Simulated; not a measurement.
# GdCu (Pm-3m): melt, quench and glass, part 2 of 4

What does a liquid and a glass of the formula of GdCu (Pm-3m) look like? Random packing, a short run at 2760 K, a quench and a relaxation.

DFT PBE, scalar-relativistic, plane waves, PAW. The steps go on from the part before.

### Step 7. Frames from the trajectory

Extended XYZ, with forces in eV/Å:

```xyz
18
Lattice="7.661 0.000 0.000 0.000 7.661 0.000 0.000 0.000 7.661" Properties=species:S:1:pos:R:3:forces:R:3 pbc="T T T" time_fs=84.0 T=2205 dE=2.1459
Cu    7.195    6.698    1.296    0.469   -2.266   -1.741
Cu    1.579    0.500    1.196   -0.043   -0.461    0.547
Cu    3.412    0.836    4.644    0.083   -0.375    0.146
Cu    3.615    1.610    2.214    0.175   -0.140   -0.635
Cu    6.261    7.897    4.853   -0.656   -0.741   -1.285
Cu    6.754    0.838    2.369   -0.423    2.003    1.021
Cu    2.695    5.256    5.611   -0.450   -1.755   -1.300
Cu    0.960    4.629    7.406    0.467    0.014    0.457
Cu    2.783    4.498    1.723    0.081   -0.056   -0.373
Gd    5.173    2.978    4.061   -0.338    0.170    0.783
Gd    5.902    3.595    1.281   -0.363    0.207   -0.377
Gd    1.094    6.669    3.913   -0.396    0.441   -0.671
Gd    1.375    2.766    3.493   -0.227   -0.059    0.741
Gd    6.327    5.066    5.961    1.326    0.117   -0.128
Gd    3.997    6.556    7.182   -0.441    1.551    1.009
Gd    4.463    6.582    2.706    0.185   -0.050    1.309
Gd    2.869    2.219    7.107    0.347    1.141   -0.251
Gd    7.158    1.413    6.860    0.205    0.260    0.748
18
Lattice="7.661 0.000 0.000 0.000 7.661 0.000 0.000 0.000 7.661" Properties=species:S:1:pos:R:3:forces:R:3 pbc="T T T" time_fs=165.0 T=4028 dE=1.0454
Cu    7.345    6.080    0.905    0.194    1.390    0.014
Cu    1.977    0.441    1.088   -1.517   -0.557    0.128
Cu    3.154    0.692    4.895    0.171   -0.374   -0.106
Cu    3.947    1.279    1.784    0.709    0.332    0.250
Cu    6.418    7.739    4.814   -0.861   -0.609   -1.034
Cu    6.348    0.785    2.423    0.985    0.512   -0.745
Cu    2.753    4.960    5.203    0.570   -0.470   -0.247
Cu    1.392    4.837    7.382   -1.505    0.732   -1.973
Cu    2.568    4.560    1.453    1.471    0.246    2.618
Gd    4.873    2.844    3.912    0.145   -0.402    0.518
Gd    6.215    3.724    1.107   -0.298   -0.174    0.971
Gd    1.059    6.532    3.752    0.360    0.152   -1.135
Gd    1.527    2.578    3.649   -0.884    0.379   -0.110
Gd    6.516    4.836    5.932    0.705   -0.028   -0.359
Gd    3.977    6.722    7.239   -0.557   -0.011   -0.557
Gd    4.784    6.389    2.880   -0.956   -0.658    1.007
Gd    3.105    2.700    7.097    0.410   -0.480   -0.152
Gd    7.149    1.180    6.903    0.857    0.019    0.910
18
Lattice="7.661 0.000 0.000 0.000 7.661 0.000 0.000 0.000 7.661" Properties=species:S:1:pos:R:3:forces:R:3 pbc="T T T" time_fs=249.0 T=2495 dE=1.0911
Cu    7.012    6.409    1.204    0.591    0.526   -0.108
Cu    1.814   -0.060    1.393    0.035    0.294   -0.786
Cu    3.167    0.622    5.252   -0.559    0.807   -1.068
Cu    3.752    1.447    1.881    0.067   -0.514    0.140
Cu    6.479    7.668    4.742   -0.231   -0.015   -0.237
Cu    6.427    1.264    2.424    0.166   -1.061   -1.040
Cu    3.067    4.649    4.953   -0.210   -0.271    0.393
Cu    1.571    5.351    6.880   -0.271    0.317    0.601
Cu    2.362    4.965    1.699    0.177   -0.008   -0.442
Gd    5.070    2.797    3.994   -0.748   -0.869    0.801
Gd    6.087    3.874    0.895    0.535   -0.030    1.762
Gd    1.303    6.428    3.673   -1.523   -0.197    1.035
Gd    1.174    2.233    3.667    0.651    0.620   -0.229
Gd    6.570    4.846    5.905    0.779    0.239   -0.738
Gd    4.029    6.847    7.147   -0.248   -0.409    1.179
Gd    4.527    6.183    3.276    1.032    1.533   -0.654
Gd    3.286    3.106    7.379   -0.853   -0.654   -0.703
Gd    7.438    1.000    7.076    0.609   -0.307    0.093
18
Lattice="7.661 0.000 0.000 0.000 7.661 0.000 0.000 0.000 7.661" Properties=species:S:1:pos:R:3:forces:R:3 pbc="T T T" time_fs=333.0 T=2585 dE=1.0657
Cu    7.009    6.649    1.667    0.653   -0.760   -0.374
Cu    1.728    0.470    1.320   -1.022   -0.568   -0.062
Cu    3.209    0.708    4.705   -0.595   -0.341    0.973
Cu    3.745    1.360    1.532    1.177   -0.117    0.296
Cu    6.432    7.562    4.743   -0.284   -0.045   -0.494
Cu    6.232    1.122    1.995    0.118    0.011    0.260
Cu    2.617    4.284    4.739    0.626    0.545    0.839
Cu    1.368    5.576    7.124   -1.528   -0.084   -2.795
Cu    2.008    5.574    1.437    0.982   -0.626    2.376
Gd    4.777    2.487    3.761    0.503    0.445    0.974
Gd    6.194    3.840    1.154    0.247    0.946    0.016
Gd    1.271    6.476    3.848   -1.462    0.637    0.111
Gd    1.177    2.479    3.527   -0.775   -0.720   -0.395
Gd    6.491    4.720    5.889    0.681   -0.361   -0.488
Gd    3.886    6.764    7.250    0.063    0.542   -0.139
Gd    4.460    6.121    3.395    0.513    0.599   -0.639
Gd    2.913    3.165    7.352   -0.216    0.021   -0.271
Gd    7.370    0.920    7.057    0.318   -0.122   -0.187
18
Lattice="7.661 0.000 0.000 0.000 7.661 0.000 0.000 0.000 7.661" Properties=species:S:1:pos:R:3:forces:R:3 pbc="T T T" time_fs=414.0 T=1987 dE=2.5626
Cu    6.872    6.240    1.517    1.230    1.626   -0.167
Cu    1.596    0.719    1.149   -0.866   -0.700    0.607
Cu    3.281    0.945    5.179   -1.119    0.936   -1.555
Cu    3.665    1.085    1.820    1.084    0.713    0.445
Cu    6.613    7.546    4.780   -1.841    0.061   -1.275
Cu    6.148    0.855    2.012    0.382    0.195   -0.086
Cu    3.094    4.343    4.973   -0.060    0.379   -0.181
Cu    0.957    5.215    6.576    1.667    0.839    1.020
Cu    1.648    5.564    1.738    0.574   -0.451   -2.022
Gd    5.097    2.592    3.927   -0.602   -0.987    0.010
Gd    6.235    3.934    1.071    0.272   -1.778    0.559
Gd    1.130    6.514    3.936    0.360   -0.416    0.214
Gd    1.033    2.218    3.605    0.302    1.031    0.310
Gd    6.350    4.546    6.003   -1.123    0.067   -1.539
Gd    3.846    7.179    7.024   -0.063   -1.451    1.785
Gd    4.538    6.320    3.273   -0.303   -0.073   -0.021
Gd    2.881    3.366    7.525   -0.246   -0.597    0.387
Gd    7.487    0.672    6.889    0.351    0.606    1.510
18
Lattice="7.661 0.000 0.000 0.000 7.661 0.000 0.000 0.000 7.661" Properties=species:S:1:pos:R:3:forces:R:3 pbc="T T T" time_fs=498.0 T=2279 dE=3.5635
Cu    7.523    6.325    1.494    0.553    0.331   -1.041
Cu    1.309    0.848    1.491    1.076   -1.249   -1.357
Cu    3.279    1.120    5.154   -0.300   -0.085   -0.220
Cu    3.709    1.586    1.767    0.327   -0.654    0.131
Cu    6.079    7.991    4.502    0.777   -0.998    0.986
Cu    6.548    0.681    2.053   -0.704    0.934    0.154
Cu    3.532    4.469    5.269   -0.054    0.979   -0.906
Cu    1.350    5.291    6.447    0.026    1.233    0.662
Cu    1.970    5.128    1.618    0.492    0.320   -0.464
Gd    5.252    2.640    4.072   -0.937   -0.448   -1.508
Gd    6.256    4.139    1.192    0.147   -2.253    0.269
Gd    1.177    6.482    3.885   -0.040   -0.964    0.142
Gd    1.260    1.903    3.599   -0.622    3.412    1.779
Gd    6.570    4.237    5.983    0.187    1.028   -0.524
Gd    3.950    7.053    6.922   -0.185   -0.711    1.162
Gd    4.820    6.005    3.085   -0.821    1.283    0.485
Gd    2.634    3.244    7.339    0.733   -1.215    0.875
Gd    7.735    0.856    6.867   -0.655   -0.944   -0.625
```

### Step 8. The quench, with velocities drawn anew

Contents of input.yaml:

```yaml
crystal:
  lattice:
    - [7.6608578341, 0.0, 0.0]
    - [0.0, 7.6608578341, 0.0]
    - [0.0, 0.0, 7.6608578341]
  atoms:
    - { symbol: Cu, position: [0.9819694414, 0.8256900978, 0.1949975511] }
    - { symbol: Cu, position: [0.1708489881, 0.1106636407, 0.1945827113] }
    - { symbol: Cu, position: [0.4279883563, 0.1461634211, 0.6727654865] }
    - { symbol: Cu, position: [0.4841751182, 0.2070042021, 0.2307025882] }
    - { symbol: Cu, position: [0.7934914093, 0.0431424914, 0.5876563403] }
    - { symbol: Cu, position: [0.8546825927, 0.0888681314, 0.2679792543] }
    - { symbol: Cu, position: [0.4609982917, 0.5833668502, 0.6877896825] }
    - { symbol: Cu, position: [0.1761904829, 0.6906679744, 0.8415232713] }
    - { symbol: Cu, position: [0.2571052956, 0.6694373931, 0.2112003679] }
    - { symbol: Gd, position: [0.6855025289, 0.3446176538, 0.5315738667], spin: 7.66 }
    - { symbol: Gd, position: [0.8166100658, 0.5402353043, 0.1556304718], spin: 7.66 }
    - { symbol: Gd, position: [0.1536273976, 0.8461067668, 0.5070848731], spin: 7.66 }
    - { symbol: Gd, position: [0.1644722209, 0.2483834439, 0.4698085017], spin: 7.66 }
    - { symbol: Gd, position: [0.8575727637, 0.5530711206, 0.7810395301], spin: 7.66 }
    - { symbol: Gd, position: [0.5156304002, 0.9206905449, 0.9035694224], spin: 7.66 }
    - { symbol: Gd, position: [0.6292073371, 0.7838678247, 0.4026738998], spin: 7.66 }
    - { symbol: Gd, position: [0.3437891944, 0.4233917062, 0.9580270035], spin: 7.66 }
    - { symbol: Gd, position: [0.0097122053, 0.1116788016, 0.8964248753], spin: 7.66 }
basis:
  ecutwfc: 420
kpoints:
  mp_grid: { grid: [1, 1, 1] }
hamiltonian:
  xc: pbe
scf:
  occupations: { method: gaussian, width: 0.1 }
  lower_state_search: "off"
  convergence: { dr2_threshold: 1.0e-06 }
output:
  forces: true
  stress: true
  eigenvalues: true
  populations: true
magnetization:
  spin_polarized: true
md:
  timestep: 3.0
  n_steps: 139
  ensemble: nvt_langevin
  friction: 0.04
  temperature: 2760
  initial_velocities: maxwell_boltzmann
  seed: 557896
  temperature_schedule: [{ n_steps: 139, end_temperature: 300 }]
```

The run is started by

```sh
dft run input.yaml --threads 8 --pin off --max-ram 14336MiB --backend cpu --events-out ev --progress --plain --runs-dir out
```

Log, cut to the lines that bear on the results:

```text
Warning: md: disabling space-group detection — thermal motion breaks the input geometry's symmetry, so no spatial operation reduces the k-mesh or symmetrises the density; time reversal is kept, so that k and −k are solved as one point where they differ and the mesh holds both, and exact [...]
Warning: scf.convergence.dr2_threshold = 1e-6 eV is looser than this run's default, which is 1e-7 eV or tighter. The error in the forces grows as the threshold's square root, so leave the key out unless less accurate forces are enough
Warning: output.stress: scf.convergence.dr2_threshold = 1e-6 eV is looser than the 1.8e-9 eV advised for a printed stress (1e-10 eV for each atom of the cell: 18). What an SCF threshold leaves in a stress goes as its square root, and in the free energy as the threshold itself, and one [...]
Warning: RAYON_NUM_THREADS=8 ignored (pool sized by the plan → 8); use --threads N
[...]
Bands: 242, of which v1, the nominal top of the filled ones, is band 167 counted from 1 (166 counted from 0)
Symmetry: 1 space group operations
k-points: 1
[...]
Starting moments: Σ|m| = 68.94 μB on 9 of 18 sites
[...]
SCF iter   1: F=—  HF=-143604.508455 eV  |F-HF|=—  |Δ(HF+E_count)|=         —  Δρ=2.20e-1 (↑2.15e-1 ↓2.20e-1)  dr2=2.60e2  dr2_m=1.32e2  M=67.527 μB ∫|m|=69.066 μB  β_m=0.14  ethr=3.10e-3  ⟨swp⟩=5.5  Hψ=1512  notcnv=0  defer=3
[...]
spin=Collinear: Kerker preconditioning applied to the charge; magnetization (m = ρ↑ − ρ↓) channel mixes plain (no charge-response kernel on spin).
[...]
spin-set hold released at iteration 6 (site moments contracting): the magnetisation degrees of freedom join the quasi-Newton model from the next iteration; the mixer history was flushed
[...]
SCF iter  26: F=—  HF=-143612.767931 eV  |F-HF|=—  |Δ(HF+E_count)|=   4.23e-6  Δρ=1.08e-4 (↑2.38e-5 ↓1.08e-4)  dr2=7.80e-5  dr2_m=1.16e-5  M=68.168 μB ∫|m|=68.278 μB  β_m=0.46  ethr=4.27e-8  ⟨swp⟩=2.0  Hψ=535  notcnv=0  defer=72
```

### Step 9. More of the same log: quench, thermostat set-point from 2760 to 300 K

Output, continued, cut to the lines that bear on the results:

```text
SCF iter  27: F=—  HF=-143612.767930 eV  |F-HF|=—  |Δ(HF+E_count)|=   1.19e-6  Δρ=5.85e-5 (↑1.99e-5 ↓5.85e-5)  dr2=3.00e-5  dr2_m=2.81e-6  M=68.170 μB ∫|m|=68.280 μB  β_m=0.38  ethr=2.34e-8  ⟨swp⟩=2.0  Hψ=580  notcnv=0  defer=72
[...]
md step    80: t =   240.00 fs  T =  1649.0 K (target 1353.0 K)  F+E_penalty+E_count = -143614.09928712 eV  E_kin = 3.836784 eV  P_inst = -0.6508 GPa  (19 SCF iters)
md step    81: t =   243.00 fs  T =  1362.1 K (target 1335.3 K)  F+E_penalty+E_count = -143614.01773532 eV  E_kin = 3.169278 eV  P_inst = -0.6955 GPa  (19 SCF iters)
md step    82: t =   246.00 fs  T =  1469.6 K (target 1317.6 K)  F+E_penalty+E_count = -143613.94625864 eV  E_kin = 3.419384 eV  P_inst = -0.5341 GPa  (17 SCF iters)
```

### Step 10. The output, continued: quench, thermostat set-point from 2760 to 300 K

The log, continued, cut to the lines that bear on the results:

```text
md step    83: t =   249.00 fs  T =  1362.3 K (target 1299.9 K)  F+E_penalty+E_count = -143613.88568813 eV  E_kin = 3.169708 eV  P_inst = -0.5012 GPa  (15 SCF iters)
[...]
md step    97: t =   291.00 fs  T =  1238.7 K (target 1052.2 K)  F+E_penalty+E_count = -143614.23548176 eV  E_kin = 2.882003 eV  P_inst = -0.7460 GPa  (17 SCF iters)
[...]
     5     Cu     18.7615    -0.0154
     6     Cu     18.6229    -0.0012
     7     Cu     18.7574     0.0355
     8     Cu     18.8331     0.0061
     9     Gd     17.9759     7.4899
    10     Gd     18.2398     8.2596
    11     Gd     18.1350     7.3418
    12     Gd     17.8281     7.6107
    13     Gd     18.1240     8.0356
    14     Gd     17.9923     7.1976
    15     Gd     18.0611     7.2837
    16     Gd     18.0487     7.6684
    17     Gd     18.0717     7.6535
  spilling = 0.004950 (of n_electrons = 333.000000)
```

Run time: 14 min. Hardware: 8 threads of Arm Neoverse V1, shared host; peak memory 1 GiB.

### Step 11. What the atoms did

One step in 7; energies are changes from step 0; msd is the mean square displacement from the start, the centre of mass held:

```tsv
time (fs)	T (K)	potential energy change (meV/atom)	pressure (GPa)	msd Gd (Å²)	msd Cu (Å²)
0.0	2607	0.0	1.9	0.000	0.000
21.0	2243	-13.8	1.3	0.011	0.032
42.0	2544	-24.0	1.6	0.032	0.099
63.0	3394	-24.5	2.7	0.081	0.167
84.0	1993	-17.0	2.1	0.111	0.268
105.0	2769	-30.9	1.6	0.137	0.370
126.0	2533	-54.0	0.5	0.156	0.411
147.0	2150	-56.8	0.1	0.163	0.373
168.0	1871	-34.4	0.2	0.169	0.415
189.0	1785	-51.5	-0.3	0.208	0.424
210.0	1765	-78.8	-1.0	0.240	0.381
231.0	1345	-81.4	-1.0	0.289	0.352
252.0	1393	-59.0	-0.4	0.352	0.364
273.0	779	-57.0	-0.8	0.407	0.325
294.0	1423	-86.8	-0.7	0.390	0.289
315.0	754	-115.6	-1.4	0.367	0.298
336.0	707	-129.9	-1.5	0.360	0.313
357.0	839	-157.9	-1.8	0.351	0.299
378.0	517	-167.8	-2.2	0.339	0.307
399.0	619	-172.7	-2.1	0.325	0.316
417.0	390	-175.9	-2.0	0.304	0.316
```

time (fs), T (K) and a bar:
```
      0.0       2607 ##########################
     18.0       2600 ##########################
     36.0       2478 #########################
     54.0       2920 ##############################
     72.0       2323 #######################
     90.0       2647 ###########################
    108.0       2269 ######################
    126.0       2533 #########################
    144.0       2206 ######################
    162.0       2069 ####################
    180.0       2241 ######################
    198.0       2089 ####################
    219.0       1785 #################
    237.0       1557 ##############
    255.0       1354 ###########
    273.0        779 #####
    291.0       1239 ##########
    309.0        903 ######
    327.0        863 ######
    345.0        716 ####
    363.0        838 #####
    381.0        571 ##
    399.0        619 ###
    417.0        390
```

Pair distribution over the second half of the run:

```tsv
r (Å)	g Cu–Cu	g Cu–Gd	g Gd–Gd
0.68	0.00	0.00	0.00
0.84	0.00	0.00	0.00
1.00	0.00	0.00	0.00
1.16	0.00	0.00	0.00
1.32	0.00	0.00	0.00
1.48	0.00	0.00	0.00
1.64	0.00	0.00	0.00
1.80	0.00	0.00	0.00
1.96	0.00	0.00	0.00
2.12	0.21	0.00	0.00
2.28	0.97	0.00	0.00
2.44	2.46	0.20	0.00
2.60	3.64	1.21	0.00
2.76	1.92	2.23	0.24
2.92	0.68	3.06	0.45
3.08	0.32	2.91	0.81
3.24	0.56	2.41	1.27
3.40	0.30	1.50	1.59
3.56	0.85	0.87	1.77
3.72	1.02	0.47	1.44
```

First peaks of g(r) that rise above 1 (not always the tallest), and, where a minimum follows, the mean number of second-named atoms round a first-named one up to the next minimum:

```tsv
pair	peak (Å)	height	minimum (Å)	neighbours
Cu–Cu	2.60	3.6	3.08	2.4
Cu–Gd	3.00	3.3	-	-
```

### Step 12. Positions and forces

Positions (Å) and forces (eV/Å):

```xyz
18
Lattice="7.661 0.000 0.000 0.000 7.661 0.000 0.000 0.000 7.661" Properties=species:S:1:pos:R:3:forces:R:3 pbc="T T T" time_fs=69.0 T=3021 dE=-0.4602
Cu    7.579    6.013    1.206   -0.321    1.049   -0.522
Cu    1.839    0.635    1.303   -0.950   -1.102   -0.177
Cu    3.266    1.223    5.005   -0.810    0.484   -0.822
Cu    3.924    1.267    1.777    0.946    0.193   -0.022
Cu    6.087    0.142    4.551    0.044   -0.567    2.080
Cu    6.775    0.576    2.429   -0.621   -1.041   -2.733
Cu    3.374    4.865    5.235    0.106    0.222   -0.466
Cu    1.264    5.849    6.421   -0.020   -1.016    0.885
Cu    1.994    5.076    1.141    0.882    1.166    0.849
Gd    5.332    2.475    3.761   -1.906    0.062    0.287
Gd    6.011    3.907    1.345    0.456   -0.829   -0.606
Gd    1.223    6.745    3.885    0.151   -1.484   -0.983
Gd    0.853    2.007    3.408    2.025    3.138    1.152
Gd    6.256    4.330    6.040    0.403    0.683   -0.288
Gd    3.649    7.325    6.902    0.668   -1.225    1.245
Gd    4.919    5.987    2.996   -0.696    0.775    0.181
Gd    2.795    3.169    7.360    0.294   -0.728   -0.780
Gd    0.011    0.662    6.836   -0.652    0.219    0.720
18
Lattice="7.661 0.000 0.000 0.000 7.661 0.000 0.000 0.000 7.661" Properties=species:S:1:pos:R:3:forces:R:3 pbc="T T T" time_fs=138.0 T=2059 dE=-1.1248
Cu    7.269    6.039    0.728    0.523   -0.153    0.062
Cu    1.825    0.416    1.341   -0.661   -0.156   -0.446
Cu    2.801    1.388    5.033    0.209   -0.717   -0.227
Cu    3.976    1.162    1.937    0.343    0.130    0.237
Cu    6.088    0.206    4.731    0.028    0.207   -0.062
Cu    6.448    0.218    2.157    0.296    1.369   -0.511
Cu    3.475    5.175    5.575    0.221   -0.313   -1.176
Cu    1.321    5.861    6.349   -0.565   -0.193    0.367
Cu    2.040    5.175    1.000    0.055    0.769    0.391
Gd    5.305    2.888    3.893   -2.088   -2.438    0.413
Gd    5.883    3.585    1.203    0.444   -0.008   -0.793
Gd    1.088    6.796    3.549   -0.188   -2.176    0.691
Gd    0.870    2.203    3.262    0.361    1.725    0.270
Gd    6.371    4.267    5.921    1.156    1.721    0.575
Gd    3.620    7.320    7.110    0.973   -0.099    0.061
Gd    4.841    6.019    3.123   -0.819    0.561    0.122
Gd    3.059    3.042    7.221   -0.518    0.111    0.126
Gd   -0.070    0.898    6.915    0.230   -0.339   -0.100
18
Lattice="7.661 0.000 0.000 0.000 7.661 0.000 0.000 0.000 7.661" Properties=species:S:1:pos:R:3:forces:R:3 pbc="T T T" time_fs=210.0 T=1765 dE=-1.4175
Cu    7.411    6.420    0.968   -0.569   -1.811   -1.095
Cu    1.575    0.150    1.468    1.237    0.641    0.125
Cu    2.580    1.496    4.941    0.682   -0.858    0.345
Cu    3.825    1.230    2.236   -0.572   -0.289   -0.697
Cu    6.555    0.248    4.939   -0.485   -0.540   -0.764
Cu    6.530    0.380    2.214   -0.626    1.586    0.577
Cu    3.312    5.068    5.583    0.174    0.379   -1.205
Cu    1.075    5.469    6.398    0.553    0.609    0.747
Cu    1.819    5.283    1.069    0.902   -0.223    0.214
Gd    5.298    2.617    3.988   -1.173   -0.890    0.307
Gd    5.782    3.550    1.021    1.338    0.010    0.667
Gd    1.054    6.445    3.728   -0.104   -0.152   -0.168
Gd    0.982    2.580    3.142    0.370    0.342    0.218
Gd    6.396    4.485    5.769    0.034    0.471    0.062
Gd    3.903    7.307    7.040   -0.344   -0.109    0.424
Gd    4.640    5.945    3.106    0.102    1.105    0.298
Gd    3.323    3.061    7.228   -1.190   -0.203    0.259
Gd    0.281    1.115    6.983   -0.328   -0.068   -0.314
18
Lattice="7.661 0.000 0.000 0.000 7.661 0.000 0.000 0.000 7.661" Properties=species:S:1:pos:R:3:forces:R:3 pbc="T T T" time_fs=279.0 T=1306 dE=-1.1412
Cu    7.400    6.128    1.022   -0.383   -0.324   -0.671
Cu    1.634    0.160    1.438    0.467   -0.429    0.663
Cu    2.749    1.218    5.028   -0.142   -0.393   -0.340
Cu    3.714    1.262    2.056   -0.913   -0.986   -1.337
Cu    6.303    0.223    4.895    0.218   -0.473    0.358
Cu    6.563    0.221    2.461    0.527    1.363   -1.050
Cu    3.378    5.054    5.269   -0.345   -0.138    0.060
Cu    1.111    5.540    6.434    0.918    0.326    0.645
Cu    2.007    5.290    1.079    0.646   -0.073    0.196
Gd    4.988    2.386    3.784    0.188    1.074    1.538
Gd    5.696    3.397    1.058    1.953    0.158   -0.055
Gd    0.895    6.152    3.663    0.854    1.132   -0.428
Gd    0.853    2.717    2.970    0.808   -0.629    0.805
Gd    6.416    4.582    5.632   -0.333   -0.364    0.834
Gd    3.937    7.211    7.039   -0.105   -0.397    0.475
Gd    4.800    6.083    3.119   -0.972   -0.056    0.150
Gd    3.344    2.964    7.369   -1.432    0.681   -0.669
Gd    0.649    1.155    6.963   -1.955   -0.472   -1.175
18
Lattice="7.661 0.000 0.000 0.000 7.661 0.000 0.000 0.000 7.661" Properties=species:S:1:pos:R:3:forces:R:3 pbc="T T T" time_fs=348.0 T=750 dE=-2.6648
Cu    7.292    6.109    0.749    0.028    0.026    0.228
Cu    1.559    0.241    1.422   -0.754   -0.937    0.129
Cu    2.913    1.190    5.014   -0.777   -0.118   -0.368
Cu    3.565    1.031    1.903    1.134    0.527   -0.238
Cu    6.406    0.211    4.925   -0.379   -0.277   -0.444
Cu    6.770    0.353    2.339   -0.231    0.672   -0.597
Cu    3.272    4.781    5.056   -0.193    0.217    0.024
Cu    1.207    5.794    6.526    0.625   -0.205    0.376
Cu    1.941    5.262    1.346    0.379    0.136   -0.322
Gd    4.878    2.465    3.778    0.060   -0.075    0.515
Gd    5.948    3.306    1.054    0.988    0.262   -0.282
Gd    0.890    6.243    3.723    0.499    0.821   -0.591
Gd    0.996    2.757    2.921    0.517   -0.517    0.962
Gd    6.407    4.581    5.686    0.089   -0.006    1.056
Gd    3.769    7.245    6.972    0.355   -0.668    0.608
Gd    4.682    6.190    3.168   -0.339    0.362   -0.393
Gd    3.262    3.227    7.327   -1.095    0.118   -0.181
Gd    0.509    1.074    6.826   -0.907   -0.337   -0.481
18
Lattice="7.661 0.000 0.000 0.000 7.661 0.000 0.000 0.000 7.661" Properties=species:S:1:pos:R:3:forces:R:3 pbc="T T T" time_fs=417.0 T=390 dE=-3.1669
Cu    7.273    5.912    0.737   -0.068    0.569    0.689
Cu    1.474    0.389    1.496   -0.150   -0.547   -0.575
Cu    2.893    1.116    5.104   -0.533   -0.140   -0.653
Cu    3.735    0.954    1.706    0.515    0.541    0.163
Cu    6.484    0.274    4.722   -0.236   -0.230   -0.392
Cu    6.501    0.393    2.167    0.282    0.521   -0.594
Cu    3.381    4.923    5.136   -0.423    0.005    0.089
Cu    1.169    5.955    6.658    0.741   -0.481   -0.365
Cu    2.023    5.404    1.344    0.524   -0.215   -0.578
Gd    4.806    2.517    3.810    0.069   -0.354    0.099
Gd    5.968    3.294    0.911    0.636    0.037    0.394
Gd    1.138    6.360    3.648   -0.659    0.398    0.218
Gd    1.095    2.613    3.100   -0.017    0.078    0.749
Gd    6.364    4.700    5.756    0.682    0.089    0.505
Gd    3.792    7.149    7.022    0.253   -0.321    0.559
Gd    4.659    6.246    3.298   -0.044    0.400   -1.044
Gd    3.194    3.258    7.209   -1.123   -0.008    0.428
Gd    0.432    1.119    6.665   -0.451   -0.342    0.310
```

(Continued in part 3 of 4.)
